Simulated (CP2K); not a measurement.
# B3H3O3 (SMILES B1OBOBO1) at revPBE-D3(BJ)/TZV2P-MOLOPT-PBE-GTH (core potential)

Aim: the energy change on altering one bond length of B3H3O3 at revPBE-D3(BJ)/TZV2P-MOLOPT-PBE-GTH (core potential), from 2 runs. 

The calculation is run with CP2K 2026.2.

### 1 The system as given

B3H3O3: 9 atoms, total charge 0, spin state singlet. SMILES: `B1OBOBO1`. Geometry: relaxed at PBE0-D4/def2-TZVP. This is one conformer, not always the lowest.

Bond lengths: B1–O2 1.372 Å, O2–B3 1.372 Å, B3–O4 1.372 Å, O4–B5 1.372 Å, B1–O6 1.372 Å, B5–O6 1.372 Å, B1–H7 1.190 Å, B3–H8 1.190 Å, B5–H9 1.190 Å. Some angles: B1–O2–B3 120.3°, O2–B1–O6 119.7°, O2–B3–O4 119.7°, B3–O4–B5 120.3°, O4–B5–O6 119.7°, B1–O6–B5 120.3°, O2–B1–H7 120.2°, O6–B1–H7 120.2°, O2–B3–H8 120.2°, O4–B3–H8 120.2°.

### 2 A single-point energy at revPBE-D3(BJ)/TZV2P-MOLOPT-PBE-GTH (core potential)

File run.inp:

```
&FORCE_EVAL
 METHOD Quickstep
 &DFT
  BASIS_SET_FILE_NAME BASIS_MOLOPT_UZH
  POTENTIAL_FILE_NAME POTENTIAL_UZH
  CHARGE 0
  MULTIPLICITY 1
  &QS
   METHOD GPW
   EPS_DEFAULT 1.0E-10
  &END
  &MGRID
   CUTOFF 400
   REL_CUTOFF 50
   NGRIDS 4
  &END
  &POISSON
   PERIODIC NONE
   POISSON_SOLVER MULTIPOLE
  &END
  &SCF
   SCF_GUESS ATOMIC
   EPS_SCF 1.0E-06
   MAX_SCF 150
   ADDED_MOS 10
   &DIAGONALIZATION
    ALGORITHM STANDARD
   &END
   &MIXING
    METHOD BROYDEN_MIXING
    ALPHA 0.3
    NBUFFER 8
   &END
  &END
  &XC
   &XC_FUNCTIONAL
    &PBE
     PARAMETRIZATION REVPBE
    &END
   &END
   &VDW_POTENTIAL
    POTENTIAL_TYPE PAIR_POTENTIAL
    &PAIR_POTENTIAL
     TYPE DFTD3(BJ)
     PARAMETER_FILE_NAME dftd3.dat
     REFERENCE_FUNCTIONAL revPBE
     R_CUTOFF 15
    &END
   &END
  &END
  &PRINT
   &MOMENTS
    PERIODIC F
    REFERENCE COM
    MAX_MOMENT 1
   &END
   &MO ON
    ENERGIES T
    OCCUPATION_NUMBERS T
    NDIGITS 6
    &EACH
     QS_SCF 0
    &END
    ADD_LAST NUMERIC
   &END
   &HIRSHFELD OFF
   &END
  &END
 &END
 &SUBSYS
  &CELL
   ABC [angstrom] 10.7 11.2 9
   PERIODIC NONE
  &END
  &COORD
   B      6.085650     5.823900     3.886550
   O      5.396850     4.654600     3.686450
   B      4.097150     4.535400     4.108950
   O      3.486650     5.592700     4.734450
   B      4.169250     6.765000     4.938150
   O      5.468650     6.877000     4.512850
   H      7.213350     5.924300     3.518650
   H      3.502150     3.519400     3.933750
   H      3.636750     7.680600     5.481350
  &END
  &KIND B
   BASIS_SET TZV2P-MOLOPT-PBE-GTH-q3
   POTENTIAL GTH-PBE-q3
  &END
  &KIND O
   BASIS_SET TZV2P-MOLOPT-PBE-GTH-q6
   POTENTIAL GTH-PBE-q6
  &END
  &KIND H
   BASIS_SET TZV2P-MOLOPT-PBE-GTH-q1
   POTENTIAL GTH-PBE-q1
  &END
 &END
&END

&GLOBAL
 PROJECT run
 RUN_TYPE ENERGY
 PRINT_LEVEL MEDIUM
&END
```

Command:

```sh
OMP_NUM_THREADS=1 cp2k.psmp -i run.inp > run.out 2>&1
```

Output:

```text
CP2K| version string:                                       CP2K version 2026.2
[...]
 GLOBAL| Method name                                                        CP2K
[...]
 GLOBAL| Run type                                                         ENERGY
[...]
 DFT| Spin restricted Kohn-Sham (RKS) calculation                            RKS
 DFT| Multiplicity                                                             1
[...]
 DFT| Charge                                                                   0
[...]
 FUNCTIONAL| PBE:
[...]
 QS| Method:                                                                 GPW
[...]
 QS| Density cutoff [a.u.]:                                                200.0
[...]
 QS| Relative density cutoff [a.u.]:                                        25.0
[...]
                             - Atoms:                                          9
[...]
                             - Spherical basis functions:                    216
[...]
 Number of electrons:                                                         30
[...]
     1 NoMix/Diag. 0.30E+00    1.3     1.26587130       -58.2198262903 -5.82E+01
[...]
    24 Broy./Diag. 0.30E+00    1.7     0.00000092       -58.6376424553  3.62E-07
  *** SCF run converged in    24 steps ***
[...]
  Overlap energy of the core charge distribution:               0.00000907301240
  Self energy of the core charge distribution:               -147.00712020544765
  Core Hamiltonian energy:                                     43.61737568260268
  Hartree energy:                                              59.76791465421106
  Exchange-correlation energy:                                -15.00023070503712
  Dispersion energy:                                           -0.01559095466783
  Total energy:                                               -58.63764245532647
[...]
                     Mulliken Population Analysis
 #  Atom  Element  Kind  Atomic population                           Net charge
       1     B        1          2.426260                              0.573740
       2     O        2          6.563714                             -0.563714
       3     B        1          2.426147                              0.573853
       4     O        2          6.564740                             -0.564740
       5     B        1          2.426336                              0.573664
       6     O        2          6.564279                             -0.564279
       7     H        3          1.009223                             -0.009223
       8     H        3          1.009812                             -0.009812
       9     H        3          1.009488                             -0.009488
 # Total charge                             30.000000                 -0.000000
[...]
  Dipole moment [Debye]
    X=  0.5042297E-02 Y= -0.8697851E-03 Z=  0.4863853E-04  Total=      0.0051170
 ENERGY| Total FORCE_EVAL ( QS ) energy [hartree]            -58.637642455326471
[...]
```

Wall time 41 s (1 thread of Arm Neoverse V2, shared host); peak memory 1.6 GiB.

### 3 The distorted shape at the same level

File job.inp:

```
&FORCE_EVAL
  METHOD QUICKSTEP
  &DFT
    BASIS_SET_FILE_NAME BASIS_MOLOPT_UZH
    POTENTIAL_FILE_NAME POTENTIAL_UZH
    &QS
      METHOD GPW
      EPS_DEFAULT 1.0E-10
    &END QS
    &MGRID
      CUTOFF 400
      REL_CUTOFF 50
      NGRIDS 4
    &END MGRID
    &POISSON
      PERIODIC NONE
      POISSON_SOLVER MULTIPOLE
    &END POISSON
    &SCF
      SCF_GUESS ATOMIC
      EPS_SCF 1.0E-06
      MAX_SCF 40
      &OT
        MINIMIZER DIIS
        PRECONDITIONER FULL_SINGLE_INVERSE
      &END OT
      &OUTER_SCF
        EPS_SCF 1.0E-06
        MAX_SCF 5
      &END OUTER_SCF
    &END SCF
    &XC
      &XC_FUNCTIONAL
        &PBE
          PARAMETRIZATION REVPBE
        &END PBE
      &END XC_FUNCTIONAL
      &VDW_POTENTIAL
        POTENTIAL_TYPE PAIR_POTENTIAL
        &PAIR_POTENTIAL
          TYPE DFTD3(BJ)
          PARAMETER_FILE_NAME dftd3.dat
          REFERENCE_FUNCTIONAL revPBE
          R_CUTOFF 15
        &END PAIR_POTENTIAL
      &END VDW_POTENTIAL
    &END XC
    &PRINT
      &MOMENTS
        PERIODIC F
        REFERENCE COM
        MAX_MOMENT 1
      &END MOMENTS
      &MO_CUBES
        NLUMO 1
        NHOMO -1
        WRITE_CUBE F
      &END MO_CUBES
      &HIRSHFELD OFF
      &END HIRSHFELD
    &END PRINT
  &END DFT
  &SUBSYS
    &CELL
      ABC 10.8 11.6 9.2
      PERIODIC NONE
    &END CELL
    &COORD
      UNIT bohr
      B      2.9627788    -0.6462391    -1.3157880
      O      1.6611354    -2.8558958    -1.6939222
      B     -0.7949416    -3.0811512    -0.8955129
      O     -1.9486194    -1.0831438     0.2865108
      B     -0.6586924     1.1321822     0.6714480
      O      1.7968177     1.3438315    -0.1322525
      H      5.0938229    -0.4565106    -2.0110182
      H     -1.9193287    -5.0011129    -1.2265929
      H     -2.1680828     3.7274848     2.2111685
    &END COORD
    &TOPOLOGY
      &CENTER_COORDINATES
      &END CENTER_COORDINATES
    &END TOPOLOGY
    &KIND B
      BASIS_SET TZV2P-MOLOPT-PBE-GTH-q3
      POTENTIAL GTH-PBE-q3
    &END KIND
    &KIND O
      BASIS_SET TZV2P-MOLOPT-PBE-GTH-q6
      POTENTIAL GTH-PBE-q6
    &END KIND
    &KIND H
      BASIS_SET TZV2P-MOLOPT-PBE-GTH-q1
      POTENTIAL GTH-PBE-q1
    &END KIND
  &END SUBSYS
&END FORCE_EVAL

&GLOBAL
  PROJECT_NAME job
  RUN_TYPE ENERGY
  PRINT_LEVEL MEDIUM
&END GLOBAL
```

Command:

```sh
OMP_NUM_THREADS=1 cp2k.psmp -i job.inp > job.out 2>&1
```

Output:

```text
CP2K| version string:                                       CP2K version 2026.2
[...]
 GLOBAL| Method name                                                        CP2K
[...]
 GLOBAL| Run type                                                         ENERGY
[...]
 DFT| Spin restricted Kohn-Sham (RKS) calculation                            RKS
 DFT| Multiplicity                                                             1
[...]
 DFT| Charge                                                                   0
[...]
 FUNCTIONAL| PBE:
[...]
 QS| Method:                                                                 GPW
[...]
 QS| Density cutoff [a.u.]:                                                200.0
[...]
 QS| Relative density cutoff [a.u.]:                                        25.0
[...]
                             - Atoms:                                          9
[...]
                             - Spherical basis functions:                    216
[...]
 Number of electrons:                                                         30
[...]
     1 OT DIIS     0.80E-01    1.3     0.11476484       -55.4112850565 -5.54E+01
[...]
    32 OT DIIS     0.80E-01    1.4     0.00000079       -58.5728967470 -5.03E-10
  *** SCF run converged in    32 steps ***
[...]
  Overlap energy of the core charge distribution:               0.00000733353712
  Self energy of the core charge distribution:               -147.00712020544765
  Core Hamiltonian energy:                                     43.32850337079074
  Hartree energy:                                              60.00149132304620
  Exchange-correlation energy:                                -14.87891526005842
  Dispersion energy:                                           -0.01686330884700
  Total energy:                                               -58.57289674697900
[...]
                     Mulliken Population Analysis
 #  Atom  Element  Kind  Atomic population                           Net charge
       1     B        1          2.435189                              0.564811
       2     O        2          6.560778                             -0.560778
       3     B        1          2.434604                              0.565396
       4     O        2          6.564480                             -0.564480
       5     B        1          2.446744                              0.553256
       6     O        2          6.564994                             -0.564994
       7     H        3          1.007221                             -0.007221
       8     H        3          1.008222                             -0.008222
       9     H        3          0.977767                              0.022233
 # Total charge                             30.000000                  0.000000
[...]
  Dipole moment [Debye]
    X=  0.4469261E+00 Y= -0.7553045E+00 Z= -0.4568483E+00  Total=      0.9894130
[...]
 HOMO - LUMO gap [eV] :    5.459772
 ENERGY| Total FORCE_EVAL ( QS ) energy [hartree]            -58.572896746978998
[...]
```

Wall time 48 s (1 thread of Arm Neoverse V2, shared host); peak memory 0.94 GiB.

### 4 Results

Level: revPBE-D3(BJ)/TZV2P-MOLOPT-PBE-GTH (core potential).

| quantity | value |
| --- | --- |
| first shape: total energy | -58.63764 Eh |
| first shape: dipole moment | 0.01 D |
| first shape: HOMO energy | -7.96 eV |
| first shape: LUMO energy | -1.52 eV |
| first shape: HOMO–LUMO gap | 6.44 eV |
| first shape: dispersion energy | -40.93 kJ/mol |
| distorted shape: total energy | -58.57290 Eh |
| distorted shape: dipole moment | 0.99 D |
| distorted shape: HOMO energy | -7.20 eV |
| distorted shape: LUMO energy | -1.74 eV |
| distorted shape: HOMO–LUMO gap | 5.46 eV |
| distorted shape: dispersion energy | -44.27 kJ/mol |
| energy change with the B5–H9 bond stretched from 1.190 to 1.786 Å | 1.762 eV |

In words: With the B5–H9 bond stretched from 1.190 to 1.786 Å the energy rises by 1.76 eV (170 kJ/mol). The first shape isn't relaxed at this level, so the change isn't measured from a minimum.
